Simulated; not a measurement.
# AlGaH (quartet): inputs that go wrong at distance Al1–Ga2 = 1.841 Å

2 inputs are run for AlGaH (quartet) as typed; the log has to tell whether the result can be used and what must change.

The runs use an electronic-structure code, Gaussian basis; the settings change from run to run.

17 further runs of the same task are left out: 13 that didn't finish, 4 set aside as unsound or not needed.

### 1 The geometry

The geometry derives from a PBE0/def2-TZVP stationary point (not a proven minimum). One bond is set to the value named and the two fragments are kept rigid. No spin-orbit coupling is included. 

3 atoms, charge 0, spin multiplicity 4.

Atoms are counted from 1 here; the program's logs count them from 0.

Bond lengths: Al1–Ga2 1.841 Å, Al1–H3 1.582 Å. Angles: Ga2–Al1–H3 180.0°.

### 2 Input 1

in.yaml

```yaml
crystal:
  periodic: [false, false, false]
  atoms:
    - {symbol: Al, position_ang: [0.000000, 0.000000, 0.086367]}
    - {symbol: Ga, position_ang: [0.000000, 0.000000, -1.754633]}
    - {symbol: H, position_ang: [0.000000, 0.000000, 1.668267]}
basis:
  gaussian: {orbitals: 6-31G}
magnetization: {spin_polarized: true, initial_magnetization: 4}
hamiltonian: {pseudopotentials: {relativity: scalar}}
correlation: {method: ccsdt, electrons: outside_noble_gas}
```

Command:

```
$ dft run in.yaml --threads 1 --pin off --events-out ev --progress --plain --max-ram 2393MiB
```

Output:

```text
Error: a molecule whose nuclei and cores have a total charge of 45 cannot have a net charge of 0 together with 4 unpaired electrons
```

It took 0.03 s on 1 thread of Arm Neoverse V2, shared host.

Diagnosis: The run was refused. The number of unpaired electrons doesn't fit the electron count. To mend it, make charge and initial_magnetization agree.

### 3 Input 2

in.yaml

```yaml
crystal:
  periodic: [false, false, false]
  atoms:
    - {symbol: Al, position_ang: [0.000000, 0.000000, 0.086367]}
    - {symbol: Ga, position_ang: [0.000000, 0.000000, -1.754633]}
    - {symbol: H, position_ang: [0.000000, 0.000000, 1.668267]}
basis:
  gaussian: {orbitals: "6-31G*"}
magnetization: {spin_polarized: true, initial_magnetization: 4}
correlation: {method: ccsd_t, electrons: valence}
```

The command is unchanged.

Output:

```text
Error: a molecule whose nuclei and cores have a total charge of 45 cannot have a net charge of 0 together with 4 unpaired electrons
```

Run time: 0.03 s. Hardware: 1 thread of Arm Neoverse V2, shared host.

What is wrong: The run was refused. The number of unpaired electrons doesn't fit the electron count. Cure: make charge and initial_magnetization agree.

### 4 How the runs ended

```
input                  level    ended                                                            cause    time
    1     CCSDT on UHF/6-31G  refused  the number of unpaired electrons doesn't fit the electron count  0.03 s
    2  CCSD(T) on UHF/6-31G*  refused  the number of unpaired electrons doesn't fit the electron count  0.03 s
```

2 refused.
